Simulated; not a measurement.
# C2H8FNSi: molecular dynamics

The plan is to follow the molecule's vibrations and see whether its bonds hold. The start is relaxed first. Runs: 162 steps of 0.25 fs at constant energy (fourth-order Milne integrator), with velocities drawn for 500 K; 166 steps of 0.25 fs under a Langevin thermostat at 500 K; 40 steps of 3 fs under a Langevin thermostat at 400 K. SMILES of the start: CN(C)[SiH2]F.

Program: an electronic-structure code. Level of theory: RKS PBE/6-31G. These are calculated values, not measurements.

**1. The system as given**

Bond lengths: Si1–H2 1.460 Å, Si1–F3 1.590 Å, Si1–N4 1.819 Å, N4–C5 1.470 Å, C5–H6 1.110 Å, C5–H7 1.110 Å, C5–H8 1.110 Å, N4–C9 1.470 Å, C9–H10 1.110 Å, C9–H11 1.110 Å, C9–H12 1.110 Å, Si1–H13 1.459 Å. Angles (14 of 21 angles, heavy atoms first): F3–Si1–N4 109.5°, Si1–N4–C5 120.0°, Si1–N4–C9 120.0°, C5–N4–C9 120.0°, H2–Si1–F3 109.5°, H2–Si1–N4 109.5°, F3–Si1–H13 109.5°, N4–Si1–H13 109.5°, N4–C5–H6 109.5°, N4–C5–H7 109.5°, N4–C5–H8 109.5°, N4–C9–H10 109.5°, N4–C9–H11 109.5°, N4–C9–H12 109.5°.

Structure file:

```xyz
13

Si    0.0000    0.0000    0.0000
H     0.0000    0.0000    1.4600
F     1.4994    0.0000   -0.5295
N    -0.8572    1.4851   -0.6061
C    -2.2719    1.4087   -0.9981
H    -2.8245    0.7784   -0.2704
H    -2.7088    2.4290   -1.0098
H    -2.3521    0.9607   -2.0106
C    -0.1354    2.7620   -0.7039
H    -0.2436    3.1711   -1.7300
H    -0.5567    3.4827    0.0276
H     0.9399    2.5975   -0.4831
H    -0.6877   -1.1914   -0.4862
```

**2. Relaxing the start**

File input.yaml:

```yaml
crystal:
  periodic: [false, false, false]
  atoms:
    - { symbol: Si, position_ang: [0.0, 0.0, 0.0] }
    - { symbol: H, position_ang: [0.0, 0.0, 1.46] }
    - { symbol: F, position_ang: [1.4994, 0.0, -0.5295] }
    - { symbol: "N", position_ang: [-0.8572, 1.4851, -0.6061] }
    - { symbol: C, position_ang: [-2.2719, 1.4087, -0.9981] }
    - { symbol: H, position_ang: [-2.8245, 0.7784, -0.2704] }
    - { symbol: H, position_ang: [-2.7088, 2.429, -1.0098] }
    - { symbol: H, position_ang: [-2.3521, 0.9607, -2.0106] }
    - { symbol: C, position_ang: [-0.1354, 2.762, -0.7039] }
    - { symbol: H, position_ang: [-0.2436, 3.1711, -1.73] }
    - { symbol: H, position_ang: [-0.5567, 3.4827, 0.0276] }
    - { symbol: H, position_ang: [0.9399, 2.5975, -0.4831] }
    - { symbol: H, position_ang: [-0.6877, -1.1914, -0.4862] }
basis:
  gaussian: { orbitals: "6-31G" }
hamiltonian:
  xc: pbe
relax:
  f_tol: 0.02
  max_steps: 40
```

Command:

```bash
> dft run input.yaml --threads 1 --pin off --max-ram 2048MiB --backend cpu --events-out ev --progress --plain --runs-dir out
```

What it wrote, cut to the lines that bear on the results:

```text
Warning: RAYON_NUM_THREADS=1 ignored (pool sized by the plan → 1); use --threads N
[...]
Functional definition: PBE
[...]
939 factors; integrals over basis functions are off by at most 1.5e-4 eV
[...]
mean field -14275.11726112 eV, -524.6008833240 hartree, gradient 7.7e-6 eV, S^2 0.000000; 0 other end points of the search recorded, 0 dependent functions left out
[...]
reference -14275.11729434 eV, -524.6008845448 hartree; 25, 25 occupied and 40, 40 virtual orbitals, 939 factors
relax step   1: F+E_penalty+E_count = -14275.11726112 eV  Δ(F+E_penalty+E_count) = +0.000e0 eV  max|allowed force component| = 4.409e0 eV/Å  Δτ_max = 0.0000 Å  (25 SCF iters, accepted)
[...]
relax step   4: F+E_penalty+E_count = -14275.66007747 eV  Δ(F+E_penalty+E_count) = -5.781e-2 eV  max|allowed force component| = 3.024e-1 eV/Å  Δτ_max = 0.2000 Å  (26 SCF iters, accepted)
[...]
relax step   7: F+E_penalty+E_count = -14275.81940936 eV  Δ(F+E_penalty+E_count) = -2.607e-2 eV  max|allowed force component| = 6.120e-1 eV/Å  Δτ_max = 0.1941 Å  (28 SCF iters, accepted)
[...]
relax step  10: F+E_penalty+E_count = -14275.87171522 eV  Δ(F+E_penalty+E_count) = -3.458e-3 eV  max|allowed force component| = 3.399e-2 eV/Å  Δτ_max = 0.0386 Å  (25 SCF iters, accepted)
[...]
relax step  11: F+E_penalty+E_count = -14275.87361261 eV  Δ(F+E_penalty+E_count) = -1.897e-3 eV  max|allowed force component| = 3.429e-2 eV/Å  Δτ_max = 0.0683 Å  (24 SCF iters, accepted)
[...]
mean field -14275.87381007 eV, -524.6286859852 hartree, gradient 6.1e-6 eV, S^2 0.000000; 1 other end points of the search recorded, 0 dependent functions left out
[...]
reference -14275.87384363 eV, -524.6286872187 hartree; 25, 25 occupied and 40, 40 virtual orbitals, 939 factors
Total energy: -14275.87384363 eV, -524.6286872187 hartree
Atom 0 at    -0.023861     0.029570     0.069650 Å, force     0.008553     0.008551    -0.008192 eV/Å
Atom 1 at     0.927947     0.482385     1.148833 Å, force     0.005155    -0.003683     0.004823 eV/Å
Atom 2 at     0.955542    -0.766197    -1.109718 Å, force    -0.002909    -0.000517     0.004628 eV/Å
Atom 3 at    -0.874098     1.464077    -0.489412 Å, force    -0.007524    -0.001238     0.000790 eV/Å
Atom 4 at    -2.163819     1.381546    -1.185664 Å, force     0.003160     0.000575    -0.005273 eV/Å
Atom 5 at    -2.604797     0.381688    -1.041840 Å, force    -0.000800    -0.001448    -0.000489 eV/Å
Atom 6 at    -2.868385     2.132268    -0.777586 Å, force     0.000407     0.003696     0.001520 eV/Å
Atom 7 at    -2.064132     1.563442    -2.275326 Å, force    -0.001441    -0.001978    -0.000221 eV/Å
Atom 8 at    -0.229604     2.782209    -0.533768 Å, force     0.005267     0.000190     0.001564 eV/Å
Atom 9 at     0.047084     3.079720    -1.565970 Å, force    -0.002758    -0.000318     0.000657 eV/Å
Atom 10 at    -0.910757     3.554959    -0.126967 Å, force     0.000150    -0.000336     0.001275 eV/Å
Atom 11 at     0.686488     2.773189     0.079469 Å, force    -0.003913    -0.000709    -0.002138 eV/Å
Atom 12 at    -1.076207    -0.975056     0.468199 Å, force    -0.003348    -0.002787     0.001055 eV/Å
Dipole moment:    -0.352200     0.407855     0.161797 e Å
```

Run time: 51 s. Hardware: 1 thread of Arm Neoverse V2, shared host; peak memory 0.17 GiB.

Relaxation path:

```tsv
step	energy from step 1 (eV)	largest force component (eV/Å)
1	0.0000	4.4092
2	-0.3351	2.5419
3	-0.4850	0.3886
4	-0.5428	0.3024
5	-0.5881	0.8027
6	-0.6761	0.3941
7	-0.7021	0.6120
8	-0.7510	0.1041
9x	-0.7502	0.2269
10	-0.7545	0.0340
11	-0.7564	0.0343
12	-0.7565	0.0086
```

Step 1 is the start. 1 step was tried and not accepted (9; marked x where the table lists them).

After: Bond lengths: Si1–H2 1.509 Å, Si1–F3 1.727 Å, Si1–N4 1.759 Å, N4–C5 1.468 Å, C5–H6 1.102 Å, C5–H7 1.107 Å, C5–H8 1.109 Å, N4–C9 1.468 Å, C9–H10 1.109 Å, C9–H11 1.108 Å, C9–H12 1.102 Å, Si1–H13 1.508 Å. Angles (14 of 21 angles, heavy atoms first): F3–Si1–N4 115.6°, Si1–N4–C5 122.0°, Si1–N4–C9 122.0°, C5–N4–C9 115.0°, H2–Si1–F3 105.6°, H2–Si1–N4 106.7°, F3–Si1–H13 105.6°, N4–Si1–H13 106.9°, N4–C5–H6 109.9°, N4–C5–H7 110.2°, N4–C5–H8 112.2°, N4–C9–H10 112.2°, N4–C9–H11 110.2°, N4–C9–H12 109.9°.

**3. Run 1**

162 steps of 0.25 fs at constant energy (fourth-order milne integrator), with velocities drawn for 500 K, from the relaxed start.

File input.yaml:

```yaml
crystal:
  periodic: [false, false, false]
  atoms:
    - { symbol: Si, position_ang: [-0.023861, 0.02957, 0.06965] }
    - { symbol: H, position_ang: [0.927947, 0.482385, 1.148833] }
    - { symbol: F, position_ang: [0.955542, -0.766197, -1.109718] }
    - { symbol: "N", position_ang: [-0.874098, 1.464077, -0.489412] }
    - { symbol: C, position_ang: [-2.163819, 1.381546, -1.185664] }
    - { symbol: H, position_ang: [-2.604797, 0.381688, -1.04184] }
    - { symbol: H, position_ang: [-2.868385, 2.132268, -0.777586] }
    - { symbol: H, position_ang: [-2.064132, 1.563442, -2.275326] }
    - { symbol: C, position_ang: [-0.229604, 2.782209, -0.533768] }
    - { symbol: H, position_ang: [0.047084, 3.07972, -1.56597] }
    - { symbol: H, position_ang: [-0.910757, 3.554959, -0.126967] }
    - { symbol: H, position_ang: [0.686488, 2.773189, 0.079469] }
    - { symbol: H, position_ang: [-1.076207, -0.975056, 0.468199] }
basis:
  gaussian: { orbitals: "6-31G" }
hamiltonian:
  xc: pbe
md:
  timestep: 0.25
  n_steps: 162
  ensemble: nve_milne
  temperature: 500.0
  initial_velocities: maxwell_boltzmann
  seed: 833393
```

Command:

```bash
> dft run input.yaml --threads 1 --pin off --max-ram 2048MiB --backend cpu --events-out ev --progress --plain --runs-dir out
```

What it wrote, cut to the lines that bear on the results:

```text
Warning: RAYON_NUM_THREADS=1 ignored (pool sized by the plan → 1); use --threads N
[...]
[... 1 set-up line as earlier in the session ...]
[...]
939 factors; integrals over basis functions are off by at most 1.5e-4 eV
[...]
mean field -14275.87377677 eV, -524.6286847616 hartree, gradient 6.8e-5 eV, S^2 0.000000; 0 other end points of the search recorded, 0 dependent functions left out
[...]
reference -14275.87381057 eV, -524.6286860036 hartree; 25, 25 occupied and 40, 40 virtual orbitals, 939 factors
md step     0: t =     0.00 fs  T =   500.0 K  F+E_penalty+E_count = -14275.87377677 eV  E_kin = 0.710930 eV  conserved = -14275.16284678 eV  (24 SCF iters)
[...]
md step    20: t =     5.00 fs  T =   224.3 K  F+E_penalty+E_count = -14275.48171726 eV  E_kin = 0.318868 eV  conserved = -14275.16284972 eV  (26 SCF iters)
[...]
md step    40: t =    10.00 fs  T =   264.8 K  F+E_penalty+E_count = -14275.53929834 eV  E_kin = 0.376452 eV  conserved = -14275.16284590 eV  (26 SCF iters)
[...]
md step    60: t =    15.00 fs  T =   232.4 K  F+E_penalty+E_count = -14275.49324223 eV  E_kin = 0.330399 eV  conserved = -14275.16284319 eV  (26 SCF iters)
[...]
md step    79: t =    19.75 fs  T =   173.3 K  F+E_penalty+E_count = -14275.40929620 eV  E_kin = 0.246449 eV  conserved = -14275.16284706 eV  (22 SCF iters)
md step    80: t =    20.00 fs  T =   182.4 K  F+E_penalty+E_count = -14275.42223595 eV  E_kin = 0.259389 eV  conserved = -14275.16284713 eV  (22 SCF iters)
```

**4. The output, continued: dynamics from the start**

Output, continued, cut to the lines that bear on the results:

```text
md step    81: t =    20.25 fs  T =   196.0 K  F+E_penalty+E_count = -14275.44153187 eV  E_kin = 0.278682 eV  conserved = -14275.16284946 eV  (22 SCF iters)
[...]
md step   101: t =    25.25 fs  T =   245.8 K  F+E_penalty+E_count = -14275.51238872 eV  E_kin = 0.349541 eV  conserved = -14275.16284722 eV  (22 SCF iters)
[...]
md step   121: t =    30.25 fs  T =   188.7 K  F+E_penalty+E_count = -14275.43109870 eV  E_kin = 0.268251 eV  conserved = -14275.16284774 eV  (22 SCF iters)
[...]
md step   141: t =    35.25 fs  T =   217.3 K  F+E_penalty+E_count = -14275.47179818 eV  E_kin = 0.308948 eV  conserved = -14275.16284996 eV  (22 SCF iters)
[...]
md step   161: t =    40.25 fs  T =   226.8 K  F+E_penalty+E_count = -14275.48535541 eV  E_kin = 0.322508 eV  conserved = -14275.16284742 eV  (26 SCF iters)
[...]
Atom 3 at    -0.939305     1.512111    -0.421167 Å, force     0.784186    -1.143600     0.705290 eV/Å
Atom 4 at    -2.173093     1.379342    -1.252878 Å, force     0.468851    -1.649335     0.690661 eV/Å
Atom 5 at    -2.665795     0.389750    -0.983099 Å, force     0.223407     0.962383     0.070464 eV/Å
Atom 6 at    -2.841173     2.211247    -1.036114 Å, force    -0.356900     0.280026    -0.030943 eV/Å
Atom 7 at    -1.993113     1.268364    -2.337823 Å, force     0.224697     0.489655    -0.156191 eV/Å
Atom 8 at    -0.214955     2.795605    -0.524640 Å, force    -0.582686     1.515233     0.900526 eV/Å
Atom 9 at     0.066999     2.931976    -1.567361 Å, force     0.749144     0.349233    -0.439475 eV/Å
Atom 10 at    -0.861161     3.727823    -0.274829 Å, force     0.199263    -1.353265    -0.248358 eV/Å
Atom 11 at     0.651026     2.952279     0.207002 Å, force    -0.699099    -0.874948    -0.958074 eV/Å
Atom 12 at    -0.970057    -1.044940     0.549015 Å, force    -0.175289     0.071095     0.018425 eV/Å
Dipole moment:    -0.317635     0.380580     0.153221 e Å
```

Run time: 9.1 min. Hardware: 1 thread of Arm Neoverse V2, shared host; peak memory 0.12 GiB.

**5. Frames and traces**

The trajectory, every 7 steps (energies from step 0):

```tsv
time (fs)	T (K)	potential energy change (meV/atom)	total energy change (meV/atom)
0.0	500	0.0	0.00
1.8	359	15.4	0.00
3.5	227	29.8	0.00
5.2	221	30.5	0.00
7.0	148	38.5	0.00
8.8	143	39.0	0.00
10.5	314	20.3	0.00
12.2	330	18.5	0.00
14.0	228	29.8	0.00
15.8	252	27.1	0.00
17.5	238	28.6	0.00
19.2	169	36.2	0.00
21.0	256	26.7	0.00
22.8	359	15.4	0.00
24.5	279	24.2	0.00
26.2	243	28.1	0.00
28.0	267	25.5	0.00
29.8	208	31.9	0.00
31.5	188	34.1	0.00
33.2	271	25.1	0.00
35.0	232	29.4	0.00
36.8	176	35.4	0.00
38.5	231	29.4	0.00
40.2	227	29.9	0.00
40.5	220	30.6	0.00
```

time (fs), T (K) and a bar:
```
      0.0        500 ##############################
      1.8        359 ##################
      3.5        227 #######
      5.2        221 #######
      7.0        148 
      8.8        143 
     10.5        314 ##############
     12.2        330 ################
     14.0        228 #######
     15.8        252 #########
     17.5        238 ########
     19.2        169 ##
     21.2        279 ###########
     23.0        357 ##################
     24.8        265 ##########
     26.5        248 #########
     28.2        264 ##########
     30.0        198 #####
     31.8        198 #####
     33.5        276 ###########
     35.2        217 ######
     37.0        181 ###
     38.8        237 ########
     40.5        220 ######
```

**6. Positions and forces**

Positions (Å) and forces (eV/Å):

```xyz
13
time_fs=5.0 T=224 dE=0.3921
Si   -0.033    0.055    0.061    1.261   -2.151    0.656
H     0.964    0.535    1.125   -0.337   -0.162   -0.225
F     0.955   -0.773   -1.114   -0.134    0.284    0.157
N    -0.867    1.427   -0.458   -1.287    2.989   -0.792
C    -2.134    1.403   -1.190   -1.062   -0.657    0.331
H    -2.530    0.410   -0.911   -0.468   -0.084   -0.828
H    -2.942    2.130   -0.842    1.107   -0.247    0.048
H    -2.033    1.561   -2.299    0.075   -0.338    0.514
C    -0.253    2.773   -0.519    1.126   -1.103   -1.471
H     0.075    2.945   -1.593   -0.542    0.334    0.537
H    -0.969    3.541   -0.202    0.253    0.174    0.295
H     0.717    2.708   -0.007   -0.155    0.583    0.685
H    -1.056   -1.033    0.405    0.165    0.378    0.093
13
time_fs=10.0 T=265 dE=0.3345
Si   -0.033    0.063    0.057    1.263   -2.079   -0.019
H     0.940    0.558    1.066    0.186    0.035    0.372
F     0.952   -0.777   -1.116   -0.117    0.359    0.119
N    -0.879    1.435   -0.439   -0.947    1.969   -0.345
C    -2.118    1.409   -1.188   -0.209   -2.243    0.364
H    -2.554    0.417   -0.953   -0.299    0.066   -0.456
H    -2.843    2.131   -0.872   -0.530    1.063    0.515
H    -1.980    1.495   -2.262    0.140    0.075   -0.676
C    -0.257    2.745   -0.527    0.690    0.586    0.883
H     0.012    2.892   -1.565    0.245    0.649   -0.872
H    -0.978    3.565   -0.209    0.789   -0.670   -0.064
H     0.716    2.760    0.049   -0.895    0.228   -0.146
H    -1.012   -1.020    0.367   -0.314   -0.037    0.324
13
time_fs=15.2 T=239 dE=0.3712
Si   -0.022    0.054    0.053    0.438   -0.692    0.238
H     0.945    0.581    1.079    0.038   -0.136    0.122
F     0.949   -0.777   -1.117   -0.004    0.210   -0.058
N    -0.907    1.475   -0.423    0.467   -1.532    0.500
C    -2.114    1.381   -1.181   -1.496    1.184   -1.274
H    -2.659    0.426   -1.095    0.115    0.053    0.583
H    -2.774    2.268   -0.836    0.402   -1.220   -0.812
H    -1.905    1.447   -2.306   -0.291    0.421    0.798
C    -0.246    2.723   -0.533    0.212    1.589   -1.637
H    -0.016    2.969   -1.633    0.274   -0.151    1.094
H    -0.888    3.524   -0.203   -1.023    0.770    0.143
H     0.597    2.864    0.126    0.997   -0.539    0.092
H    -1.031   -1.003    0.403   -0.127    0.043    0.211
13
time_fs=20.2 T=196 dE=0.4322
Si   -0.007    0.038    0.052   -0.442    0.218    1.030
H     0.961    0.571    1.121   -0.206   -0.304   -0.304
F     0.945   -0.774   -1.118    0.160   -0.056   -0.283
N    -0.928    1.492   -0.402    1.096   -2.143    0.211
C    -2.133    1.368   -1.197    0.253   -0.295   -0.438
H    -2.736    0.443   -1.110    0.415    0.117    0.533
H    -2.688    2.230   -0.937   -1.611    1.154    0.332
H    -1.885    1.486   -2.243    0.050   -0.039   -1.121
C    -0.232    2.736   -0.556   -0.922    2.564    2.841
H     0.034    3.036   -1.550    0.576   -0.039   -1.210
H    -0.955    3.586   -0.186    0.825   -0.955   -0.561
H     0.631    2.847    0.175   -0.542   -0.458   -0.925
H    -1.075   -0.977    0.485    0.347    0.236   -0.105
13
time_fs=25.2 T=246 dE=0.3614
Si    0.004    0.024    0.058   -0.759    0.567    0.518
H     0.945    0.501    1.111    0.311    0.055    0.166
F     0.943   -0.771   -1.123    0.182   -0.190   -0.367
N    -0.932    1.476   -0.379    0.138    0.141   -1.148
C    -2.154    1.364   -1.224   -0.093    2.292   -0.349
H    -2.736    0.464   -1.008    0.114   -0.279   -0.146
H    -2.839    2.284   -1.015    0.790   -1.217    0.005
H    -1.882    1.509   -2.322   -0.374   -0.646    0.725
C    -0.232    2.791   -0.546    0.709   -1.864   -1.722
H     0.170    3.058   -1.599   -0.713   -0.624    0.918
H    -0.918    3.527   -0.257   -1.095    1.715    0.664
H     0.629    2.738    0.087    0.820    0.380    0.814
H    -1.057   -0.911    0.550   -0.031   -0.331   -0.079
13
time_fs=30.5 T=182 dE=0.4521
Si    0.009    0.015    0.070   -0.582    0.579    0.425
H     0.991    0.434    1.128    0.098    0.142   -0.001
F     0.943   -0.771   -1.133    0.041   -0.131   -0.247
N    -0.933    1.461   -0.374   -0.279    1.921   -1.457
C    -2.176    1.393   -1.254    1.045   -2.135    1.474
H    -2.691    0.448   -0.942    0.190    0.251   -0.561
H    -2.890    2.163   -1.070   -0.462    1.294    0.560
H    -1.944    1.395   -2.316    0.191   -0.176   -0.588
C    -0.226    2.826   -0.548   -0.359   -1.180    2.251
H     0.181    2.962   -1.534   -0.098    0.268   -1.192
H    -0.964    3.676   -0.249    1.358   -1.229   -0.320
H     0.705    2.720    0.106   -1.079    0.757   -0.201
H    -1.039   -0.916    0.596   -0.063   -0.362   -0.145
13
time_fs=35.5 T=204 dE=0.4211
Si    0.009    0.011    0.086   -0.490    0.452    0.331
H     1.055    0.404    1.143   -0.403    0.082   -0.328
F     0.944   -0.772   -1.146   -0.197    0.081    0.024
N    -0.937    1.477   -0.394    0.113    1.275   -0.508
C    -2.180    1.395   -1.260    0.469   -0.368    0.508
H    -2.628    0.447   -0.981   -0.617   -0.543    0.282
H    -2.942    2.210   -1.031    1.025   -0.563   -0.334
H    -1.982    1.253   -2.362    0.070    0.789    0.534
C    -0.221    2.829   -0.526    0.315   -2.652   -2.068
H     0.126    2.905   -1.609   -0.151    0.348    0.954
H    -0.818    3.661   -0.273   -1.447    1.089    0.294
H     0.624    2.857    0.129    1.030   -0.201    0.606
H    -1.029   -0.997    0.602    0.284    0.211   -0.295
13
time_fs=40.5 T=220 dE=0.3980
Si    0.005    0.011    0.102   -0.477    0.757   -1.122
H     1.044    0.400    1.101    0.020    0.284    0.255
F     0.942   -0.772   -1.158   -0.378    0.313    0.315
N    -0.939    1.512   -0.421    0.784   -1.144    0.705
C    -2.173    1.379   -1.253    0.469   -1.649    0.691
H    -2.666    0.390   -0.983    0.223    0.962    0.070
H    -2.841    2.211   -1.036   -0.357    0.280   -0.031
H    -1.993    1.268   -2.338    0.225    0.490   -0.156
C    -0.215    2.796   -0.525   -0.583    1.515    0.900
H     0.067    2.932   -1.567    0.749    0.349   -0.440
H    -0.861    3.728   -0.275    0.199   -1.353   -0.248
H     0.651    2.952    0.207   -0.699   -0.875   -0.958
H    -0.970   -1.045    0.549   -0.175    0.071    0.018
```

On run 1: The temperature starts at 500 K and averages 245 K in the second half, where it ranges from 175 to 359 K. About half is expected from a start at a minimum: kinetic energy passes into potential energy until both shares match. The total energy strays from its start by at most 0.00 meV/atom, under 0.1 % of the mean kinetic energy, so a step of 0.25 fs is short enough over this time. The bonds all hold.

**7. Run 2**

166 steps of 0.25 fs under a Langevin thermostat at 500 K, starting from the last frame of an earlier run, with new velocities.

File input.yaml:

```yaml
crystal:
  periodic: [false, false, false]
  atoms:
    - { symbol: Si, position_ang: [0.004743, 0.010586, 0.102436] }
    - { symbol: H, position_ang: [1.04416, 0.399819, 1.100484] }
    - { symbol: F, position_ang: [0.942355, -0.77233, -1.158432] }
    - { symbol: "N", position_ang: [-0.939305, 1.512111, -0.421167] }
    - { symbol: C, position_ang: [-2.173093, 1.379342, -1.252878] }
    - { symbol: H, position_ang: [-2.665795, 0.38975, -0.983099] }
    - { symbol: H, position_ang: [-2.841173, 2.211247, -1.036114] }
    - { symbol: H, position_ang: [-1.993113, 1.268364, -2.337823] }
    - { symbol: C, position_ang: [-0.214955, 2.795605, -0.52464] }
    - { symbol: H, position_ang: [0.066999, 2.931976, -1.567361] }
    - { symbol: H, position_ang: [-0.861161, 3.727823, -0.274829] }
    - { symbol: H, position_ang: [0.651026, 2.952279, 0.207002] }
    - { symbol: H, position_ang: [-0.970057, -1.04494, 0.549015] }
basis:
  gaussian: { orbitals: "6-31G" }
hamiltonian:
  xc: pbe
md:
  timestep: 0.25
  n_steps: 166
  ensemble: nvt_langevin
  temperature: 500.0
  initial_velocities: maxwell_boltzmann
  seed: 74979
  friction: 0.01
```

Command:

```bash
> dft run input.yaml --threads 1 --pin off --max-ram 2048MiB --backend cpu --events-out ev --progress --plain --runs-dir out
```

What it wrote, cut to the lines that bear on the results:

```text
Warning: RAYON_NUM_THREADS=1 ignored (pool sized by the plan → 1); use --threads N
[...]
[... 1 set-up line as earlier in the session ...]
[...]
938 factors; integrals over basis functions are off by at most 1.7e-4 eV
[...]
mean field -14275.47574238 eV, -524.6140572676 hartree, gradient 1.1e-5 eV, S^2 0.000000; 0 other end points of the search recorded, 0 dependent functions left out
[...]
reference -14275.47577640 eV, -524.6140585179 hartree; 25, 25 occupied and 40, 40 virtual orbitals, 938 factors
md step     0: t =     0.00 fs  T =   461.5 K  F+E_penalty+E_count = -14275.47574238 eV  E_kin = 0.775560 eV  (25 SCF iters)
[...]
md step    20: t =     5.00 fs  T =   412.6 K  F+E_penalty+E_count = -14275.29897443 eV  E_kin = 0.693366 eV  (26 SCF iters)
[...]
md step    40: t =    10.00 fs  T =   440.7 K  F+E_penalty+E_count = -14275.36446824 eV  E_kin = 0.740468 eV  (26 SCF iters)
[...]
md step    60: t =    15.00 fs  T =   428.8 K  F+E_penalty+E_count = -14275.39214999 eV  E_kin = 0.720630 eV  (26 SCF iters)
[...]
md step    80: t =    20.00 fs  T =   411.2 K  F+E_penalty+E_count = -14275.33427193 eV  E_kin = 0.691048 eV  (26 SCF iters)
md step    81: t =    20.25 fs  T =   413.4 K  F+E_penalty+E_count = -14275.33080379 eV  E_kin = 0.694678 eV  (22 SCF iters)
md step    82: t =    20.50 fs  T =   419.6 K  F+E_penalty+E_count = -14275.33185614 eV  E_kin = 0.705050 eV  (22 SCF iters)
```

(Continued in part 2 of 2.)
